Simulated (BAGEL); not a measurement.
# HF/def2-SVPD (density fitting with qzvpp-jkfit) run of CHBFO+ (SMILES [O+]#CBF)

What is the vertical singlet–triplet gap of CHBFO+ at HF/def2-SVPD (density fitting with qzvpp-jkfit)? 

The results are computed with BAGEL 1.2.2.

**1. The molecule**

CHBFO+: 5 atoms, total charge +1, spin state singlet. As SMILES, `[O+]#CBF`. The coordinates come from a GFN2-xTB relaxation.

Bond lengths: O1–C2 1.103 Å, C2–B3 1.597 Å, B3–F4 1.267 Å, B3–H5 1.177 Å. Angles: O1–C2–B3 170.6°, C2–B3–F4 119.5°, C2–B3–H5 115.9°, F4–B3–H5 124.6°.

**2. The energy at HF/def2-SVPD (density fitting with qzvpp-jkfit)**

input.json reads:

```json
{ "bagel": [

{
  "title": "molecule",
  "basis": "def2-svpd.json",
  "df_basis": "qzvpp-jkfit",
  "angstrom": true,
  "geometry": [
    { "atom": "O", "xyz": [       0.493970,      -1.218080,       1.588380 ] },
    { "atom": "C", "xyz": [       0.146750,      -0.620160,       0.729320 ] },
    { "atom": "B", "xyz": [      -0.132910,       0.380610,      -0.483230 ] },
    { "atom": "F", "xyz": [      -1.214410,       0.281190,      -1.136490 ] },
    { "atom": "H", "xyz": [       0.706590,       1.176430,      -0.697970 ] }
  ]
},

{
  "title": "hf",
  "charge": 1
},

{
  "title": "print",
  "file": "orbitals.molden",
  "orbitals": true
}

]}
```

The basis set def2-SVPD is read from a file made from the Basis Set Exchange's data (not shown).

Run with:

```sh
$ BAGEL_NUM_THREADS=1 BAGEL input.json > input.out
```

What it wrote:

```text
* using 1 threads per process

  ===============================================================
  ===============================================================

  *** Geometry ***

  { "atom" : "O", "xyz" : [      0.933468,     -2.301838,      3.001603 ] },
  { "atom" : "C", "xyz" : [      0.277317,     -1.171933,      1.378215 ] },
  { "atom" : "B", "xyz" : [     -0.251163,      0.719249,     -0.913172 ] },
  { "atom" : "F", "xyz" : [     -2.294902,      0.531372,     -2.147655 ] },
  { "atom" : "H", "xyz" : [      1.335262,      2.223131,     -1.318972 ] },

  Number of auxiliary basis functions:      322

  Since a DF basis is specified, we compute 2- and 3-index integrals:
    o Being stored without compression. Storage requirement is 0.023 GB

  Number of basis functions:       94
  Number of electrons      :       29

    * METHOD: MOLECULE                             0.11

  *** RHF ***

  === Nuclear Repulsion ===
    88.9641229461

      * DIIS with orbital gradients will be used.

  === RHF iteration (def2-svpd.json) ===
      0       -236.67607712          0.02705954           0.03
      1       -236.78785494          0.02392650           0.03
      2       -236.99022058          0.00239125           0.03
      3       -236.99217047          0.00136824           0.03
      4       -236.99295139          0.00013969           0.03
      5       -236.99296526          0.00003493           0.03
      6       -236.99296660          0.00001484           0.03
      7       -236.99296691          0.00000677           0.03
      8       -236.99296699          0.00000264           0.03
      9       -236.99296700          0.00000116           0.03
     10       -236.99296700          0.00000050           0.03
     11       -236.99296700          0.00000013           0.03
     12       -236.99296700          0.00000005           0.03
     13       -236.99296700          0.00000002           0.03
     14       -236.99296700          0.00000001           0.04
    * SCF iteration converged.

    * Permanent dipole moment:
           (   -0.713351,    -0.121423,    -0.365461) a.u.

    * METHOD: HF                                   0.59

    * METHOD: PRINT                                0.03

  ===============================================================
```

It took 0.87 s on 1 thread of Arm Neoverse V1, shared host.

**3. The triplet at the same level**

input.json reads:

```json
{ "bagel" : [

{
  "title" : "molecule",
  "basis" : "def2-svpd.json",
  "df_basis" : "qzvpp-jkfit",
  "angstrom" : "true",
  "geometry" : [
    { "atom" : "O", "xyz" : [       0.493970,      -1.218080,       1.588380 ] },
    { "atom" : "C", "xyz" : [       0.146750,      -0.620160,       0.729320 ] },
    { "atom" : "B", "xyz" : [      -0.132910,       0.380610,      -0.483230 ] },
    { "atom" : "F", "xyz" : [      -1.214410,       0.281190,      -1.136490 ] },
    { "atom" : "H", "xyz" : [       0.706590,       1.176430,      -0.697970 ] }
  ]
},

{
  "title" : "uhf",
  "charge" : 1,
  "nopen" : 2
},

{
  "title" : "print",
  "file" : "orbitals.molden",
  "orbitals" : "true"
}

]}
```

The basis set def2-SVPD is read from a file made from the Basis Set Exchange's data (not shown).

Run with:

```sh
$ BAGEL_NUM_THREADS=1 BAGEL input.json > input.out
```

What it wrote:

```text
* using 1 threads per process

  ===============================================================
  ===============================================================

  *** Geometry ***

  { "atom" : "O", "xyz" : [      0.933468,     -2.301838,      3.001603 ] },
  { "atom" : "C", "xyz" : [      0.277317,     -1.171933,      1.378215 ] },
  { "atom" : "B", "xyz" : [     -0.251163,      0.719249,     -0.913172 ] },
  { "atom" : "F", "xyz" : [     -2.294902,      0.531372,     -2.147655 ] },
  { "atom" : "H", "xyz" : [      1.335262,      2.223131,     -1.318972 ] },

  Number of auxiliary basis functions:      322

  Since a DF basis is specified, we compute 2- and 3-index integrals:
    o Being stored without compression. Storage requirement is 0.023 GB

  Number of basis functions:       94
  Number of electrons      :       29

    * METHOD: MOLECULE                             0.11

  *** Open-shell HF ***

  === Nuclear Repulsion ===
    88.9641229461

      * DIIS with orbital gradients will be used.

  === UHF iteration (def2-svpd.json) ===
      0       -236.43282770          0.05155536           0.06
      1       -236.54183368          0.04833973           0.07
      2       -236.62896684          0.03790536           0.06
      3       -236.77976694          0.00318886           0.07
      4       -236.78314074          0.00220974           0.07
      5       -236.78528172          0.00149034           0.07
      6       -236.78699788          0.00098982           0.07
      7       -236.78833998          0.00047617           0.07
      8       -236.78872023          0.00023840           0.07
      9       -236.78882804          0.00014432           0.07
     10       -236.78886601          0.00008897           0.06
     11       -236.78888617          0.00004773           0.06
     12       -236.78889433          0.00003220           0.06
     13       -236.78890115          0.00001777           0.07
     14       -236.78890517          0.00001287           0.07
     15       -236.78890778          0.00001079           0.07
     16       -236.78890898          0.00000959           0.06
     17       -236.78891093          0.00000769           0.06
     18       -236.78891232          0.00000404           0.06
     19       -236.78891248          0.00000281           0.06
     20       -236.78891258          0.00000178           0.06
     21       -236.78891261          0.00000130           0.07
     22       -236.78891263          0.00000097           0.06
     23       -236.78891264          0.00000075           0.07
     24       -236.78891266          0.00000061           0.07
     25       -236.78891267          0.00000047           0.07
     26       -236.78891267          0.00000038           0.07
     27       -236.78891267          0.00000028           0.07
     28       -236.78891268          0.00000019           0.07
     29       -236.78891268          0.00000015           0.07
     30       -236.78891268          0.00000010           0.06
     31       -236.78891268          0.00000007           0.06
     32       -236.78891268          0.00000005           0.06
     33       -236.78891268          0.00000003           0.07
     34       -236.78891268          0.00000002           0.07
     35       -236.78891268          0.00000002           0.07
     36       -236.78891268          0.00000002           0.07
     37       -236.78891268          0.00000001           0.07
     38       -236.78891268          0.00000001           0.07
     39       -236.78891268          0.00000001           0.07
    * SCF iteration converged.

    * S^2 (UHF) is 2.0182

    * Permanent dipole moment:
           (   -1.078072,    -1.146798,     0.413993) a.u.

    * METHOD: UHF                                  2.77

    * METHOD: PRINT                                0.02

  ===============================================================
```

It took 3.3 s on 1 thread of Arm Neoverse V1, shared host.

**4. Outcome**

At HF/def2-SVPD (density fitting with qzvpp-jkfit):

```
                                        quantity          value
                           singlet: total energy  -236.99297 Eh
                            singlet: HOMO energy      -21.99 eV
                            singlet: LUMO energy       -6.66 eV
                          singlet: HOMO–LUMO gap       15.33 eV
                           triplet: total energy  -236.78891 Eh
                                   triplet: ⟨S²⟩          2.018
vertical energy of the triplet above the singlet       5.553 eV
```

In words: At this shape the triplet lies 5.55 eV (128 kcal/mol) above the singlet.
